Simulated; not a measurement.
# SnC2: one candidate of a structure search, part 2 of 2

The task: take a trial cell of SnC2 to zero force and stress.

DFT PBE, scalar-relativistic, plane waves, PAW. Earlier steps stand in the parts before.

## Step 4: Full relaxation

The end of the coarse run is made exact in the group found at a tolerance of 0.06 Å and reduced to its primitive cell.

input.yaml

```yaml
crystal:
  lattice:
    - [0.0, 2.7334286634, 2.7334286634]
    - [2.7334286634, 0.0, 2.7334286634]
    - [2.7334286634, 2.7334286634, 0.0]
  atoms:
    - { symbol: Sn, position: [0.0, 0.0, 0.0] }
    - { symbol: C, position: [0.25, 0.25, 0.25] }
    - { symbol: C, position: [0.75, 0.75, 0.75] }
basis:
  ecutwfc: 420
kpoints:
  mp_grid: { grid: [14, 14, 14] }
hamiltonian:
  xc: pbe
scf:
  occupations: { method: gaussian, width: 0.1 }
output:
  forces: true
  stress: true
  eigenvalues: true
relax:
  adjacent_minimum: "off"
  f_tol: 0.01
  max_steps: 80
  cell: { stress_tol: 0.05 }
```

The run is started by

```sh
$ dft run input.yaml --threads 1 --pin off --max-ram 2560MiB --backend cpu --events-out ev --progress --plain --runs-dir out
```

The log of the run:

```text
Warning: RAYON_NUM_THREADS=1 ignored (pool sized by the plan → 1); use --threads N
Engine: dft, aarch64-unknown-linux-gnu
Pseudopotentials: kind: paw
Pseudopotential: Sn, paw, valence charge 14, recommended cutoff 420 eV (normal), Sn.paw
Pseudopotential: C, paw, valence charge 4, recommended cutoff 420 eV (normal), C.paw
Functional definition: PBE
  parameter kappa = 0.804
  parameter beta = 0.06672455060314922
  exchange = pbe_x(kappa = kappa, mu = beta*pi^2/3)
  correlation = pbe_c(beta = beta)
Crystal: 3 atoms, lattice volume = 40.846 Å³
Basis set: ecut = 420 eV, 821 PW (Γ), exchange–correlation on 54×54×54 points (8 copies of the dense FFT grid, shifted against one another)
Bands: 15, of which v1, the nominal top of the filled ones, is band 11 counted from 1 (10 counted from 0)
Symmetry: 48 space group operations
Space group: Fm-3m (ITA 225), of the structure as read, at distance tolerance 3.4e-5 Å
k-points: 104 of 2744
Non-local potential: Sn, projectors of the file, l = 0: 2, l = 1: 2, l = 2: 2, l = 3: 2
Non-local potential: C, projectors of the file, l = 0: 2, l = 1: 2, l = 2: 1
PAW form: soft (Blöchl's): semilocal exchange-correlation on the pseudo side does not see the compensation charge
PAW one-centre angular grid: Sn, 590 points (default); XC on 64 Gauss nodes
PAW one-centre angular grid: C, 110 points (default); XC on 64 Gauss nodes
Initial density: superposition of atomic densities (neutral atoms: chi_scale 0, normalization atom), corrected by the library's trained network
Initial wavefunctions: pseudopotential atomic-orbital guess
Functional: x = pbe(κ = 0.804, μ = 0.2195149727645171), c = pbe(β = 0.06672455060314922)
SCF iter   1: F=—  HF=-6518.532537 eV  |F-HF|=—  |Δ(HF+E_count)|=         —  Δρ=2.42e-3  dr2=1.55e-3  ethr=1.77e-3  ⟨swp⟩=5.1  Hψ=7876  notcnv=0
preconditioner: auto → LDOS  [metal: Δε(μ)=0.029 eV  Ē_g=16.113 eV  σ=0.100 eV  W_gap=0.16  n_scr=14 (ndim 8)  ℏωp=27.3 eV  f_vac=0.015  D(μ)=1.28/eV (n_scr^D=14)  β→1.0]
SCF iter   2: F=—  HF=-6518.532186 eV  |F-HF|=—  |Δ(HF+E_count)|=   3.51e-4  Δρ=5.05e-4  dr2=4.11e-5  ethr=7.05e-6  ⟨swp⟩=2.5  Hψ=3321  notcnv=0
SCF iter   3: F=—  HF=-6518.532203 eV  |F-HF|=—  |Δ(HF+E_count)|=   1.70e-5  Δρ=1.41e-4  dr2=6.27e-6  ethr=1.87e-7  ⟨swp⟩=2.0  Hψ=2686  notcnv=0
SCF iter   4: F=—  HF=-6518.532199 eV  |F-HF|=—  |Δ(HF+E_count)|=   3.55e-6  Δρ=3.35e-5  dr2=3.95e-7  ethr=2.85e-8  ⟨swp⟩=2.1  Hψ=2626  notcnv=0
iter 5 did not close the SCF: its close was put off for the readings that it lacked (scf_convergence_deferred on its scf_iter line)
SCF iter   5: F=-6518.532199 eV  HF=-6518.532199 eV  |F-HF|=1.84e-9  |Δ(HF+E_count)|=   1.87e-8  Δρ=6.55e-6  dr2=1.23e-8  ethr=1.80e-9  ⟨swp⟩=2.2  Hψ=2516  notcnv=0
SCF iter   6: F=-6518.532199 eV  HF=-6518.532199 eV  |F-HF|=1.00e-10  |Δ(HF+E_count)|=   5.63e-9  Δρ=7.29e-7  dr2=1.26e-10  ethr=5.59e-11  ⟨swp⟩=3.2  Hψ=5735  notcnv=0
SCF 1 converged in 6 iterations: F = -6518.532199 eV  dr2 = 1.26e-10
relax step   1: F+E_penalty+E_count = -6518.53219900 eV  Δ(F+E_penalty+E_count) = +0.000e0 eV  max|allowed force component| = 6.168e-18 eV/Å  Δτ_max = 0.0000 Å  P = -0.258 GPa  Ω = 40.846 Å³  (6 SCF iters, dr2 threshold 1.00e-7 eV, accepted)
Crystal: 3 atoms, lattice volume = 40.741 Å³
Initial density: handed on by an earlier stage of this run
Initial wavefunctions: those handed on with the density
iter 1 solved again at ethr=1.74e-7 eV; its pass at ethr=3.10e-3 eV (dr2=3.82e-5 eV) is discarded
SCF iter   1: F=—  HF=-6518.532475 eV  |F-HF|=—  |Δ(HF+E_count)|=         —  Δρ=3.02e-4  dr2=4.43e-5  ethr=1.74e-7  ⟨swp⟩=2.0  Hψ=10171  notcnv=0
preconditioner: auto → LDOS  [metal: Δε(μ)=0.026 eV  Ē_g=16.145 eV  σ=0.100 eV  W_gap=0.14  n_scr=14 (ndim 8)  ℏωp=27.3 eV  f_vac=0.016  D(μ)=1.27/eV (n_scr^D=14)  β→1.0]
SCF iter   2: F=—  HF=-6518.532461 eV  |F-HF|=—  |Δ(HF+E_count)|=   1.38e-5  Δρ=6.07e-5  dr2=5.56e-7  ethr=1.74e-7  ⟨swp⟩=2.0  Hψ=2168  notcnv=0
SCF iter   3: F=-6518.532461 eV  HF=-6518.532461 eV  |F-HF|=3.06e-8  |Δ(HF+E_count)|=   4.85e-7  Δρ=1.10e-5  dr2=4.34e-8  ethr=7.58e-10  ⟨swp⟩=5.9  Hψ=7455  notcnv=0
SCF 2 converged in 3 iterations: F = -6518.532461 eV  dr2 = 4.34e-8
relax step   2: F+E_penalty+E_count = -6518.53246129 eV  Δ(F+E_penalty+E_count) = -2.623e-4 eV  max|allowed force component| = 5.860e-17 eV/Å  Δτ_max = 0.0000 Å  P = +0.065 GPa  Ω = 40.741 Å³  energy of the carried Pulay correction = +1.988e-4 eV  (3 SCF iters, dr2 threshold 1.67e-7 eV, accepted)
Crystal: 3 atoms, lattice volume = 40.762 Å³
iter 1 solved again at ethr=5.59e-9 eV; its pass at ethr=3.10e-3 eV (dr2=1.23e-6 eV) is discarded
SCF iter   1: F=—  HF=-6518.532426 eV  |F-HF|=—  |Δ(HF+E_count)|=         —  Δρ=5.43e-5  dr2=1.53e-6  ethr=5.59e-9  ⟨swp⟩=2.0  Hψ=10170  notcnv=0
SCF iter   2: F=—  HF=-6518.532426 eV  |F-HF|=—  |Δ(HF+E_count)|=   3.29e-7  Δρ=9.74e-6  dr2=2.00e-8  ethr=5.59e-9  ⟨swp⟩=2.0  Hψ=2177  notcnv=0
SCF iter   3: F=-6518.532426 eV  HF=-6518.532426 eV  |F-HF|=2.48e-9  |Δ(HF+E_count)|=   1.15e-8  Δρ=2.62e-6  dr2=2.71e-9  ethr=4.82e-11  ⟨swp⟩=4.9  Hψ=5655  notcnv=0
SCF 3 converged in 3 iterations: F = -6518.532426 eV  dr2 = 2.71e-9
relax step   3: F+E_penalty+E_count = -6518.53242564 eV  Δ(F+E_penalty+E_count) = +3.564e-5 eV  max|allowed force component| = 5.243e-17 eV/Å  Δτ_max = 0.0000 Å  P = +0.000 GPa  Ω = 40.762 Å³  energy of the carried Pulay correction = +1.588e-4 eV  (3 SCF iters, dr2 threshold 1.06e-8 eV, accepted)
Initial wavefunctions: pseudopotential atomic-orbital guess (no wavefunctions were taken with the density)
iter 1 solved again at ethr=8.04e-8 eV; its pass at ethr=3.10e-3 eV (dr2=1.77e-5 eV) is discarded
SCF iter   1: F=—  HF=-6518.532259 eV  |F-HF|=—  |Δ(HF+E_count)|=         —  Δρ=8.71e-6  dr2=1.19e-8  ethr=8.04e-8  ⟨swp⟩=3.0  Hψ=11829  notcnv=0
preconditioner: auto → LDOS  [metal: Δε(μ)=0.026 eV  Ē_g=16.144 eV  σ=0.100 eV  W_gap=0.14  n_scr=14 (ndim 8)  ℏωp=27.3 eV  f_vac=0.016  D(μ)=1.27/eV (n_scr^D=14)  β→1.0]
SCF iter   2: F=—  HF=-6518.532259 eV  |F-HF|=—  |Δ(HF+E_count)|=   2.25e-8  Δρ=2.16e-6  dr2=2.12e-9  ethr=5.42e-11  ⟨swp⟩=2.9  Hψ=3053  notcnv=0
SCF iter   3: F=—  HF=-6518.532259 eV  |F-HF|=—  |Δ(HF+E_count)|=  7.14e-10  Δρ=4.76e-7  dr2=3.88e-11  ethr=9.62e-12  ⟨swp⟩=2.0  Hψ=2712  notcnv=0
SCF iter   4: F=-6518.532259 eV  HF=-6518.532259 eV  |F-HF|=5.46e-12  |Δ(HF+E_count)|=  1.82e-12  Δρ=1.48e-7  dr2=6.58e-12  ethr=1.00e-12  ⟨swp⟩=6.9  Hψ=8264  notcnv=0
SCF 4 converged in 4 iterations: F = -6518.532259 eV  dr2 = 6.58e-12
relax step   4: F+E_penalty+E_count = -6518.53225946 eV  Δ(F+E_penalty+E_count) = +1.662e-4 eV  max|allowed force component| = 3.084e-17 eV/Å  Δτ_max = 0.0000 Å  P = -0.003 GPa  Ω = 40.762 Å³  stress off target by 3.22e-3 GPa  SCF on the basis re-selected at this cell (its energy is not comparable with the rows above)  (4 SCF iters)
basis re-selected at this cell: Δ(F+E_penalty+E_count) = +1.662e-4 eV, ΔP = -0.004 GPa vs the last step (what re-selecting the basis moved, of the pressure what is left beyond the Pulay correction that the steps carried, after the strain that the cell walked since its last selection, with what the two solves' SCF thresholds leave and, on support functions, any second-order correction that the steps lacked; it is no measure of the basis error at this ecutwfc). This SCF's stress stands 3.22e-3 GPa from its target on what of the cell is left free (relax.cell.stress_tol is 5.00e-2 GPa) and its largest allowed force component is 3.08e-17 eV/Å (relax.f_tol is 1.00e-2 eV/Å): within both
SCF converged after 4 iterations
Free energy (F): -6518.532259 eV
Harris-Foulkes:  -6518.532259 eV  (|F-HF|=5.46e-12)
Internal energy: -6518.525893 eV  (E = F + TS)
E sigma→0 (E₀):  -6518.529076 eV
Entropy (-TS):   -0.006366 eV (-2.122 meV/atom)
Fermi energy:    10.151188 eV
--- Per-component energies (eV) ---
  E_band       = -57.498786
  E_kinetic    = 347.860274
  E_local      = -993.294973  (includes V_loc(G=0)·N_el)
  E_nonlocal   = 26.235774
  E_hartree    = 572.532693
  E_xc         = -472.944715
  E_vxc        = -208.170848  (∫ρ·V_xc dr)
  E_paw        = -4338.554614  (= ΣΔE_a)
  E_vpaw       = -375.194513  (= ΣTr[D̂ρ^β])
  E_aug_tail   = 0.000005  (compensation charges beyond the density's cutoff)
  E_ewald      = -1660.360338
  E_smearing   = -0.006366  (= −TS)
  E_closure    = 0.000000  (closes the sum)
  Σ components = -6518.532259   (vs F -6518.532259, Δ=0.00e0)
--- Forces (eV/Å), atoms counted from 1 ---
  atom   1  Sn     0.00000000    -0.00000000    -0.00000000
  atom   2  C     -0.00000000     0.00000000     0.00000000
  atom   3  C      0.00000000    -0.00000000    -0.00000000
  max |Σ_I F_I| component: 3.18e-17 eV/Å
--- Stress (GPa, compression-positive) ---
       -0.003221       0.000000      -0.000000
        0.000000      -0.003221      -0.000000
       -0.000000      -0.000000      -0.003221
  P = ⅓ Tr σ = -0.0032 GPa (-0.032 kbar)
--- Band table (eV; the first three rows and the last of 104) ---
  k-point 0: bands = ["-11.1282", "-11.1282", "-11.1282", "-11.0238", "-11.0238", "-4.2991", "3.3032", "8.4605", "8.4605", "8.4605", "10.3075", "10.3075", "10.3075", "12.8768", "14.8987"]
  k-point 1: bands = ["-11.1293", "-11.1260", "-11.1260", "-11.0238", "-11.0238", "-4.2326", "3.2251", "8.2104", "8.4056", "8.4056", "10.1095", "10.2696", "10.2696", "13.2151", "15.0302"]
  k-point 2: bands = ["-11.1325", "-11.1202", "-11.1202", "-11.0237", "-11.0237", "-4.0328", "2.9614", "7.6261", "8.2636", "8.2636", "9.7953", "10.1544", "10.1544", "13.7323", "15.4170"]
  k-point 103: bands = ["-11.1440", "-11.1084", "-11.0439", "-11.0434", "-11.0116", "-0.2352", "0.3523", "1.8823", "4.7661", "8.1089", "9.4768", "12.3463", "12.5824", "13.6690", "17.2736"]
--- Relaxed structure (3 steps of the walk, 3 accepted, 1 SCFs on fresh bases) ---
  F+E_penalty+E_count = -6518.53225946 eV   max|allowed force component| = 3.084e-17 eV/Å   (the final SCF, on the basis selected at the relaxed cell)
  cell:  # Å, volume = 40.7623 Å³
    - [-5.09537203289559e-35, 2.7315525548755515, 2.7315525548755515]
    - [2.7315525548755515, -6.369215041119488e-34, 2.7315525548755515]
    - [2.7315525548755515, 2.7315525548755515, 1.5286116098686765e-34]
  atoms:
    - { symbol: Sn, position: [-4.996919106581607e-35, 6.844005483800267e-35, 2.0611526792142004e-35] }
    - { symbol: C, position: [0.25, 0.25, 0.25] }
    - { symbol: C, position: [0.7500000000000001, 0.7500000000000001, 0.7500000000000001] }
```

Run time: 15 s. Hardware: 1 thread of Arm Neoverse V1, shared host; peak memory 0.36 GiB.

The steps of the relaxation:

```
step  energy from step 1 (eV/cell)  largest force component (eV/Å)  pressure (GPa)  volume (Å³)
   1                        0.0000                          0.0000           -0.26        40.85
   2                       -0.0003                          0.0000            0.07        40.74
   3                       -0.0002                          0.0000            0.00        40.76
   4                       -0.0001                          0.0000            0.00        40.76
```

Step 1 is the start. Step 4 repeats the geometry before it on a plane-wave basis chosen anew for that cell, so its energy need not be comparable with the rows above.

Lengths and angles in the start's conventional setting:

|  | before | after | change |
| --- | --- | --- | --- |
| a (Å) | 5.467 | 5.463 | -0.1 % |
| b (Å) | 5.467 | 5.463 | -0.1 % |
| c (Å) | 5.467 | 5.463 | -0.1 % |
| volume (Å³/atom) | 13.62 | 13.59 | -0.2 % |
| shortest distance (Å) | 2.367 | 2.366 | -0.1 % |
| space group (0.01 Å) | Fm-3m | Fm-3m | same |

Forces and stress were held to the start's 48 operations: a distortion of lower symmetry was not tested.

## Step 5: Results

This closing draws on all 2 parts. Changes of volume or cell count from the first structure of part 1.

```
                              quantity                                                                      value
symmetry at the end (tolerance 0.05 Å)                                                space group Fm-3m (No. 225)
                     conventional cell  a = 5.463 Å, b = 5.463 Å, c = 5.463 Å, α = 90.00°, β = 90.00°, γ = 90.00°
                                volume                                                              13.59 Å³/atom
     energy over the elements, grey Sn                                                              +2.52 eV/atom
                       gap on the mesh                                                               none (metal)
```

In words: The space group Fm-3m (No. 225) is kept, and the volume per atom shrinks by 20.9 % from the first guess. The formation energy is positive, so the separate elements lie lower. No finished test with a distortion of lower symmetry is shown, so the end may be a saddle point.
